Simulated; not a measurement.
# PtSe3: a trial structure relaxed, part 3 of 4

Where does PtSe3 go from the start given, Ni3Sn (D0_19) type (P6_3/mmc, No. 194)?

DFT PBE, scalar-relativistic, plane waves, PAW.

**4. Rough relaxation on the coarse mesh (candidate A)**

Input file input.yaml:

```yaml
crystal:
  lattice:
    - [7.8975339796, 0.0, 0.0]
    - [-3.9487669898, 6.8394650536, 0.0]
    - [0.0, 0.0, 3.4645859103]
  atoms:
    - { symbol: Pt, position: [0.3333333333, 0.6666666667, 0.25] }
    - { symbol: Pt, position: [0.6666666667, 0.3333333333, 0.75] }
    - { symbol: Se, position: [0.802876307, 0.605752614, 0.25] }
    - { symbol: Se, position: [0.197123693, 0.802876307, 0.75] }
    - { symbol: Se, position: [0.394247386, 0.197123693, 0.25] }
    - { symbol: Se, position: [0.197123693, 0.394247386, 0.75] }
    - { symbol: Se, position: [0.802876307, 0.197123693, 0.25] }
    - { symbol: Se, position: [0.605752614, 0.802876307, 0.75] }
basis:
  ecutwfc: 420
kpoints:
  mp_grid: { grid: [3, 3, 6] }
hamiltonian:
  xc: pbe
scf:
  occupations: { method: gaussian, width: 0.1 }
  lower_state_search: "off"
output:
  forces: true
  stress: true
  eigenvalues: true
relax:
  adjacent_minimum: "off"
  f_tol: 0.04
  max_steps: 70
  cell: { stress_tol: 0.4 }
```

Standard output:

```text
Warning: RAYON_NUM_THREADS=1 ignored (pool sized by the plan → 1); use --threads N
Engine: dft, aarch64-unknown-linux-gnu
Pseudopotentials: kind: paw
Pseudopotential: Pt, paw, valence charge 18, recommended cutoff 420 eV (normal), Pt.paw
Pseudopotential: Se, paw, valence charge 16, recommended cutoff 420 eV (normal), Se.paw
Functional definition: PBE
  parameter kappa = 0.804
  parameter beta = 0.06672455060314922
  exchange = pbe_x(kappa = kappa, mu = beta*pi^2/3)
  correlation = pbe_c(beta = beta)
Crystal: 8 atoms, lattice volume = 187.139 Å³
Basis set: ecut = 420 eV, 3665 PW (Γ), exchange–correlation on 108×108×48 points (8 copies of the dense FFT grid, shifted against one another)
Bands: 80, of which v1, the nominal top of the filled ones, is band 66 counted from 1 (65 counted from 0)
Symmetry: 24 space group operations
Space group: P63/mmc (ITA 194), of the structure as read, at distance tolerance 5.7e-5 Å
k-points: 12 of 54
Non-local potential: Pt, projectors of the file, l = 0: 3, l = 1: 2, l = 2: 2, l = 3: 1
Non-local potential: Se, projectors of the file, l = 0: 2, l = 1: 2, l = 2: 3, l = 3: 1
PAW form: soft (Blöchl's): semilocal exchange-correlation on the pseudo side does not see the compensation charge
PAW one-centre angular grid: Pt, 590 points (default); XC on 64 Gauss nodes
PAW one-centre angular grid: Se, 590 points (default); XC on 64 Gauss nodes
Initial density: superposition of atomic densities (neutral atoms: chi_scale 0, normalization atom), corrected by the library's trained network
Initial wavefunctions: pseudopotential atomic-orbital guess
Functional: x = pbe(κ = 0.804, μ = 0.2195149727645171), c = pbe(β = 0.06672455060314922)
SCF iter   1: F=—  HF=-57859.451293 eV  |F-HF|=—  |Δ(HF+E_count)|=         —  Δρ=4.46e-3  dr2=2.87e-2  ethr=1.77e-3  ⟨swp⟩=5.3  Hψ=3261  notcnv=0  defer=13
preconditioner: auto → LDOS  [metal: Δε(μ)=0.045 eV  Ē_g=9.640 eV  σ=0.100 eV  W_gap=0.25  n_scr=56 (ndim 8)  ℏωp=20.3 eV  f_vac=0.088  D(μ)=4.50/eV (n_scr^D=32)  β→1.0]
SCF iter   2: F=—  HF=-57859.453828 eV  |F-HF|=—  |Δ(HF+E_count)|=   2.54e-3  Δρ=1.37e-3  dr2=4.14e-3  ethr=2.18e-5  ⟨swp⟩=2.0  Hψ=1459  notcnv=0  defer=58
SCF iter   3: F=—  HF=-57859.452972 eV  |F-HF|=—  |Δ(HF+E_count)|=   8.57e-4  Δρ=4.14e-4  dr2=4.56e-4  ethr=3.13e-6  ⟨swp⟩=2.8  Hψ=1633  notcnv=0  defer=58
SCF iter   4: F=—  HF=-57859.452861 eV  |F-HF|=—  |Δ(HF+E_count)|=   1.10e-4  Δρ=8.06e-5  dr2=1.52e-5  ethr=3.46e-7  ⟨swp⟩=2.2  Hψ=1338  notcnv=0  defer=58
SCF iter   5: F=—  HF=-57859.452940 eV  |F-HF|=—  |Δ(HF+E_count)|=   7.86e-5  Δρ=2.20e-5  dr2=1.62e-6  ethr=1.15e-8  ⟨swp⟩=2.0  Hψ=1211  notcnv=0  defer=58
SCF iter   6: F=-57859.452940 eV  HF=-57859.452940 eV  |F-HF|=4.16e-8  |Δ(HF+E_count)|=   1.91e-7  Δρ=6.35e-6  dr2=6.13e-8  ethr=7.58e-11  ⟨swp⟩=8.8  Hψ=4679  notcnv=0
SCF 1 converged in 6 iterations: F = -57859.452940 eV  dr2 = 6.13e-8
relax step   1: F+E_penalty+E_count = -57859.45294013 eV  Δ(F+E_penalty+E_count) = +0.000e0 eV  max|allowed force component| = 1.887e-1 eV/Å  Δτ_max = 0.0000 Å  P = -0.262 GPa  Ω = 187.139 Å³  (6 SCF iters, dr2 threshold 1.00e-7 eV, accepted)
Crystal: 8 atoms, lattice volume = 193.054 Å³
Basis set: ecut = 420 eV, 3749 PW (Γ), exchange–correlation on 108×108×48 points (8 copies of the dense FFT grid, shifted against one another)
Initial density: handed on by an earlier stage of this run
Initial wavefunctions: those handed on with the density
iter 1 solved again at ethr=2.71e-5 eV; its pass at ethr=3.10e-3 eV (dr2=3.58e-2 eV) is discarded
SCF iter   1: F=—  HF=-57859.462292 eV  |F-HF|=—  |Δ(HF+E_count)|=         —  Δρ=4.23e-3  dr2=3.55e-2  ethr=2.71e-5  ⟨swp⟩=2.2  Hψ=4422  notcnv=0
preconditioner: auto → LDOS  [insulator: Δε(μ)=0.109 eV  Ē_g=9.629 eV  σ=0.100 eV  W_gap=0.52  n_scr=68 (ndim 8)  ℏωp=20.0 eV  f_vac=0.099  D(μ)=5.68/eV (n_scr^D=32)  ε∞_Penn≈5.3  β→1.0]
SCF iter   2: F=—  HF=-57859.461928 eV  |F-HF|=—  |Δ(HF+E_count)|=   3.64e-4  Δρ=2.09e-3  dr2=1.73e-2  ethr=2.69e-5  ⟨swp⟩=2.6  Hψ=1844  notcnv=0
SCF iter   3: F=—  HF=-57859.457459 eV  |F-HF|=—  |Δ(HF+E_count)|=   4.47e-3  Δρ=4.38e-4  dr2=7.63e-4  ethr=1.31e-5  ⟨swp⟩=2.0  Hψ=1327  notcnv=0
SCF iter   4: F=—  HF=-57859.457428 eV  |F-HF|=—  |Δ(HF+E_count)|=   3.17e-5  Δρ=1.06e-4  dr2=1.70e-5  ethr=5.78e-7  ⟨swp⟩=2.0  Hψ=1237  notcnv=0
SCF iter   5: F=—  HF=-57859.457433 eV  |F-HF|=—  |Δ(HF+E_count)|=   5.70e-6  Δρ=2.75e-5  dr2=1.53e-6  ethr=1.29e-8  ⟨swp⟩=2.0  Hψ=1728  notcnv=0
SCF iter   6: F=-57859.457433 eV  HF=-57859.457433 eV  |F-HF|=2.87e-9  |Δ(HF+E_count)|=   2.61e-7  Δρ=9.64e-6  dr2=2.17e-7  ethr=6.06e-10  ⟨swp⟩=5.9  Hψ=4169  notcnv=0
SCF 2 converged in 6 iterations: F = -57859.457433 eV  dr2 = 2.17e-7
relax step   2: F+E_penalty+E_count = -57859.45743310 eV  Δ(F+E_penalty+E_count) = -4.493e-3 eV  max|allowed force component| = 1.055e-1 eV/Å  Δτ_max = 0.0692 Å  P = -0.168 GPa  Ω = 193.054 Å³  energy of the carried Pulay correction = -8.030e-4 eV  (6 SCF iters, dr2 threshold 8.00e-7 eV, accepted)
Crystal: 8 atoms, lattice volume = 190.236 Å³
Basis set: ecut = 420 eV, 3689 PW (Γ), exchange–correlation on 108×108×48 points (8 copies of the dense FFT grid, shifted against one another)
iter 1 solved again at ethr=2.86e-6 eV; its pass at ethr=3.10e-3 eV (dr2=3.77e-3 eV) is discarded
SCF iter   1: F=—  HF=-57859.480090 eV  |F-HF|=—  |Δ(HF+E_count)|=         —  Δρ=1.66e-3  dr2=3.96e-3  ethr=2.86e-6  ⟨swp⟩=1.8  Hψ=4727  notcnv=0
preconditioner: auto → LDOS  [metal: Δε(μ)=0.102 eV  Ē_g=9.667 eV  σ=0.100 eV  W_gap=0.44  n_scr=68 (ndim 8)  ℏωp=20.1 eV  f_vac=0.092  D(μ)=5.05/eV (n_scr^D=32)  β→1.0]
SCF iter   2: F=—  HF=-57859.480268 eV  |F-HF|=—  |Δ(HF+E_count)|=   1.78e-4  Δρ=7.27e-4  dr2=2.41e-3  ethr=2.86e-6  ⟨swp⟩=3.0  Hψ=1833  notcnv=0
SCF iter   3: F=—  HF=-57859.479644 eV  |F-HF|=—  |Δ(HF+E_count)|=   6.24e-4  Δρ=1.96e-4  dr2=1.34e-4  ethr=1.83e-6  ⟨swp⟩=2.0  Hψ=1274  notcnv=0
SCF iter   4: F=—  HF=-57859.479685 eV  |F-HF|=—  |Δ(HF+E_count)|=   4.06e-5  Δρ=4.25e-5  dr2=2.41e-6  ethr=1.02e-7  ⟨swp⟩=2.0  Hψ=1220  notcnv=0
SCF iter   5: F=-57859.479685 eV  HF=-57859.479685 eV  |F-HF|=1.50e-7  |Δ(HF+E_count)|=   6.01e-7  Δρ=1.12e-5  dr2=2.92e-7  ethr=6.06e-10  ⟨swp⟩=6.2  Hψ=4152  notcnv=0
SCF 3 converged in 5 iterations: F = -57859.479685 eV  dr2 = 2.92e-7
relax step   3: F+E_penalty+E_count = -57859.47968514 eV  Δ(F+E_penalty+E_count) = -2.225e-2 eV  max|allowed force component| = 8.104e-3 eV/Å  Δτ_max = 0.0278 Å  P = +0.088 GPa  Ω = 190.236 Å³  energy of the carried Pulay correction = -4.235e-4 eV  (5 SCF iters, dr2 threshold 8.00e-7 eV, accepted)
Initial wavefunctions: pseudopotential atomic-orbital guess (no wavefunctions were taken with the density)
iter 1 solved again at ethr=1.97e-7 eV; its pass at ethr=3.10e-3 eV (dr2=2.59e-4 eV) is discarded
SCF iter   1: F=—  HF=-57859.472505 eV  |F-HF|=—  |Δ(HF+E_count)|=         —  Δρ=3.95e-4  dr2=8.91e-6  ethr=1.97e-7  ⟨swp⟩=3.5  Hψ=5521  notcnv=0
preconditioner: auto → LDOS  [metal: Δε(μ)=0.108 eV  Ē_g=9.665 eV  σ=0.100 eV  W_gap=0.46  n_scr=68 (ndim 8)  ℏωp=20.1 eV  f_vac=0.093  D(μ)=5.06/eV (n_scr^D=32)  β→1.0]
SCF iter   2: F=—  HF=-57859.480122 eV  |F-HF|=—  |Δ(HF+E_count)|=   7.62e-3  Δρ=1.82e-5  dr2=2.73e-6  ethr=6.75e-9  ⟨swp⟩=2.1  Hψ=1304  notcnv=0
SCF iter   3: F=—  HF=-57859.480119 eV  |F-HF|=—  |Δ(HF+E_count)|=   3.27e-6  Δρ=1.28e-5  dr2=3.08e-7  ethr=2.07e-9  ⟨swp⟩=2.8  Hψ=1712  notcnv=0
SCF iter   4: F=—  HF=-57859.480122 eV  |F-HF|=—  |Δ(HF+E_count)|=   2.52e-6  Δρ=3.78e-6  dr2=7.05e-8  ethr=2.33e-10  ⟨swp⟩=2.8  Hψ=1808  notcnv=0
SCF iter   5: F=—  HF=-57859.480122 eV  |F-HF|=—  |Δ(HF+E_count)|=   2.69e-7  Δρ=1.38e-6  dr2=9.50e-9  ethr=5.34e-11  ⟨swp⟩=2.0  Hψ=1213  notcnv=0
SCF iter   6: F=-57859.480122 eV  HF=-57859.480122 eV  |F-HF|=4.44e-10  |Δ(HF+E_count)|=   1.31e-8  Δρ=2.71e-7  dr2=5.29e-10  ethr=3.88e-12  ⟨swp⟩=5.5  Hψ=3563  notcnv=0
SCF 4 converged in 6 iterations: F = -57859.480122 eV  dr2 = 5.29e-10
relax step   4: F+E_penalty+E_count = -57859.48012202 eV  Δ(F+E_penalty+E_count) = -4.369e-4 eV  max|allowed force component| = 8.104e-3 eV/Å  Δτ_max = 0.0000 Å  P = +0.087 GPa  Ω = 190.236 Å³  stress off target by 1.31e-1 GPa  SCF on the basis re-selected at this cell (its energy is not comparable with the rows above)  (6 SCF iters)
basis re-selected at this cell: Δ(F+E_penalty+E_count) = -4.369e-4 eV, ΔP = -0.001 GPa vs the last step (what re-selecting the basis moved, of the pressure what is left beyond the Pulay correction that the steps carried, after the strain that the cell walked since its last selection, with what the two solves' SCF thresholds leave and, on support functions, any second-order correction that the steps lacked; it is no measure of the basis error at this ecutwfc). This SCF's stress stands 1.31e-1 GPa from its target on what of the cell is left free (relax.cell.stress_tol is 4.00e-1 GPa) and its largest allowed force component is 8.10e-3 eV/Å (relax.f_tol is 4.00e-2 eV/Å): within both
SCF converged after 6 iterations
Free energy (F): -57859.480122 eV
Harris-Foulkes:  -57859.480122 eV  (|F-HF|=4.44e-10)
Internal energy: -57859.454847 eV  (E = F + TS)
E sigma→0 (E₀):  -57859.467485 eV
Entropy (-TS):   -0.025275 eV (-3.159 meV/atom)
Fermi energy:    9.832534 eV
--- Per-component energies (eV) ---
  E_band       = -2937.981872
  E_kinetic    = 1974.944723
  E_local      = -20936.521262  (includes V_loc(G=0)·N_el)
  E_nonlocal   = -3166.741152
  E_hartree    = 9826.412132
  E_xc         = -1143.256815
  E_vxc        = -1187.387171  (∫ρ·V_xc dr)
  E_paw        = -30381.544190  (= ΣΔE_a)
  E_vpaw       = 724.899502  (= ΣTr[D̂ρ^β])
  E_aug_tail   = -0.003242  (compensation charges beyond the density's cutoff)
  E_ewald      = -14032.745041
  E_smearing   = -0.025275  (= −TS)
  E_closure    = -0.000000  (closes the sum)
  Σ components = -57859.480122   (vs F -57859.480122, Δ=0.00e0)
--- Forces (eV/Å), atoms counted from 1 ---
  atom   1  Pt    -0.00000000     0.00000000     0.00000000
  atom   2  Pt     0.00000000    -0.00000000    -0.00000000
  atom   3  Se    -0.00000000     0.00810438     0.00000000
  atom   4  Se    -0.00701860     0.00405219    -0.00000000
  atom   5  Se    -0.00701860    -0.00405219     0.00000000
  atom   6  Se     0.00000000    -0.00810438    -0.00000000
  atom   7  Se     0.00701860    -0.00405219     0.00000000
  atom   8  Se     0.00701860     0.00405219    -0.00000000
  max |Σ_I F_I| component: 5.20e-18 eV/Å
--- Stress (GPa, compression-positive) ---
        0.065210       0.000000      -0.000000
        0.000000       0.065210      -0.000000
       -0.000000      -0.000000       0.131252
  P = ⅓ Tr σ = 0.0872 GPa (0.872 kbar)
--- Band table (eV; the first three rows and the last of 12) ---
  k-point 0: bands = ["-89.1929", "-89.1929", "-43.6359", "-43.6359", "-43.3039", "-43.3039", "-43.3039", "-43.3039", "-38.4200", "-38.4200", "-38.4196", "-38.4194", "-38.4192", "-38.4192", "-38.4182", "-38.4168", "-38.4168", "-38.4167", "-38.4167", "-38.4166", "-38.3573", "-38.3573", "-38.3560", "-38.3560", "-38.3547", "-38.3534", "-38.3529", "-38.3529", "-38.3522", "-38.3509", "-38.3509", "-38.3496", "-38.3371", "-38.3364", "-38.3355", "-38.3355", "-38.3352", "-38.3352", "-5.1361", "-3.9884", "-3.4771", "-3.4771", "-2.8476", "-2.8476", "2.6683", "4.2654", "4.9109", "4.9109", "5.0918", "5.0918", "5.1078", "5.1078", "6.3262", "6.3262", "6.6118", "6.6252", "6.6252", "6.9329", "7.4188", "7.7962", "7.9288", "7.9288", "9.1607", "9.1607", "9.1981", "10.8040", "10.8040", "10.9589", "10.9589", "11.5837", "11.7358", "11.7358", "13.4649", "15.2158", "15.9094", "16.4879", "16.4879", "17.1708", "17.1708", "17.5787"]
  k-point 1: bands = ["-89.1928", "-89.1928", "-43.6401", "-43.6401", "-43.3037", "-43.3037", "-43.3036", "-43.3036", "-38.4195", "-38.4195", "-38.4195", "-38.4191", "-38.4188", "-38.4188", "-38.4186", "-38.4175", "-38.4165", "-38.4165", "-38.4164", "-38.4164", "-38.3572", "-38.3572", "-38.3562", "-38.3562", "-38.3547", "-38.3537", "-38.3528", "-38.3528", "-38.3519", "-38.3511", "-38.3511", "-38.3498", "-38.3367", "-38.3361", "-38.3355", "-38.3355", "-38.3352", "-38.3352", "-4.8810", "-3.7978", "-3.3655", "-3.3655", "-2.8153", "-2.8153", "3.0744", "4.4557", "4.4557", "4.4951", "4.8527", "4.8527", "5.2820", "5.2820", "5.7080", "6.3738", "6.4516", "6.4516", "7.0507", "7.0507", "7.1963", "7.5255", "7.5255", "8.0436", "8.6853", "9.5347", "9.5347", "10.1823", "10.1823", "10.9531", "10.9531", "10.9543", "10.9543", "11.2655", "14.3396", "14.6512", "16.2522", "17.3733", "17.6720", "17.7100", "17.7100", "17.9202"]
  k-point 2: bands = ["-89.1927", "-89.1927", "-43.6484", "-43.6483", "-43.3032", "-43.3032", "-43.3031", "-43.3031", "-38.4205", "-38.4197", "-38.4186", "-38.4186", "-38.4183", "-38.4183", "-38.4182", "-38.4182", "-38.4159", "-38.4159", "-38.4158", "-38.4158", "-38.3571", "-38.3571", "-38.3565", "-38.3565", "-38.3546", "-38.3541", "-38.3525", "-38.3525", "-38.3516", "-38.3516", "-38.3514", "-38.3503", "-38.3358", "-38.3355", "-38.3355", "-38.3354", "-38.3353", "-38.3353", "-4.2231", "-3.4532", "-3.1020", "-3.1020", "-2.7791", "-2.7791", "3.8255", "4.0020", "4.0020", "4.1460", "4.8529", "4.8529", "5.0280", "5.4813", "5.4813", "5.5500", "6.0361", "6.0361", "6.1323", "6.1323", "7.3364", "7.9545", "8.1417", "8.4069", "8.4069", "9.0839", "9.0839", "9.8498", "9.8498", "10.3368", "10.6117", "10.6117", "11.5189", "11.5189", "13.2817", "14.6288", "15.8377", "16.3544", "16.3544", "17.1126", "17.1126", "17.5695"]
  k-point 11: bands = ["-89.1926", "-89.1926", "-43.6525", "-43.6525", "-43.3029", "-43.3029", "-43.3029", "-43.3029", "-38.4209", "-38.4209", "-38.4180", "-38.4180", "-38.4180", "-38.4180", "-38.4179", "-38.4179", "-38.4155", "-38.4155", "-38.4155", "-38.4155", "-38.3572", "-38.3572", "-38.3568", "-38.3568", "-38.3538", "-38.3538", "-38.3519", "-38.3519", "-38.3518", "-38.3518", "-38.3517", "-38.3517", "-38.3355", "-38.3355", "-38.3354", "-38.3354", "-38.3351", "-38.3351", "-3.5191", "-3.5191", "-2.9033", "-2.9033", "-2.8685", "-2.8685", "3.4875", "3.4875", "4.3624", "4.3624", "4.6469", "4.6469", "4.9555", "4.9555", "5.4949", "5.4949", "5.8724", "5.8724", "6.9952", "6.9952", "7.2564", "7.2564", "7.8083", "7.8083", "8.5901", "8.5901", "8.9794", "8.9794", "9.8816", "9.8816", "11.1253", "11.1253", "11.3111", "11.3111", "13.7060", "13.7060", "15.6765", "15.6765", "16.7738", "16.7738", "18.5124", "18.5124"]
--- Relaxed structure (3 steps of the walk, 3 accepted, 1 SCFs on fresh bases) ---
  F+E_penalty+E_count = -57859.48012202 eV   max|allowed force component| = 8.104e-3 eV/Å   (the final SCF, on the basis selected at the relaxed cell)
  cell:  # Å, volume = 190.2356 Å³
    - [7.910739755318161, 7.091080191900678e-34, -2.16667194466779e-18]
    - [-3.9553698776590807, 6.850901590833023, 1.0833359723338962e-18]
    - [-9.50501904913612e-19, 6.221601979832909e-34, 3.510160800878697]
  atoms:
    - { symbol: Pt, position: [0.33333333333333337, 0.6666666666666669, 0.24999999999999997] }
    - { symbol: Pt, position: [0.6666666666666667, 0.33333333333333337, 0.7499999999999999] }
    - { symbol: Se, position: [0.7998473351598201, 0.5996946703196402, 0.24999999999999997] }
    - { symbol: Se, position: [0.2001526648401799, 0.79984733515982, 0.7499999999999999] }
    - { symbol: Se, position: [0.4003053296803599, 0.20015266484017996, 0.24999999999999997] }
    - { symbol: Se, position: [0.20015266484017996, 0.4003053296803599, 0.7499999999999999] }
    - { symbol: Se, position: [0.7998473351598201, 0.20015266484017996, 0.24999999999999997] }
    - { symbol: Se, position: [0.5996946703196401, 0.79984733515982, 0.7499999999999999] }
```

Run time: 35 s. Hardware: 1 thread of an Arm CPU, shared host; peak memory 0.51 GiB.

The steps of the relaxation:

| step | E - E(step 1) (eV/cell) | largest force component (eV/Å) | pressure (GPa) | volume (Å³) |
| --- | --- | --- | --- | --- |
| 1 | 0.0000 | 0.1887 | -0.26 | 187.14 |
| 2 | -0.0045 | 0.1055 | -0.17 | 193.05 |
| 3 | -0.0267 | 0.0081 | 0.09 | 190.24 |
| 4 | -0.0272 | 0.0081 | 0.09 | 190.24 |

Step 1 is the start. Step 4 repeats the geometry before it on a plane-wave basis chosen anew for that cell, so its energy need not be comparable with the rows above.

|  | before | after | change |
| --- | --- | --- | --- |
| a (Å) | 7.898 | 7.911 | +0.2 % |
| b (Å) | 7.898 | 7.911 | +0.2 % |
| c (Å) | 3.465 | 3.510 | +1.3 % |
| volume (Å³/atom) | 23.39 | 23.78 | +1.7 % |
| shortest distance (Å) | 2.544 | 2.532 | -0.5 % |
| space group (0.01 Å) | P6_3/mmc | P6_3/mmc | same |

Forces and stress were held to the start's 24 operations: a distortion of lower symmetry was not tested.

[end of part 3 of 4]
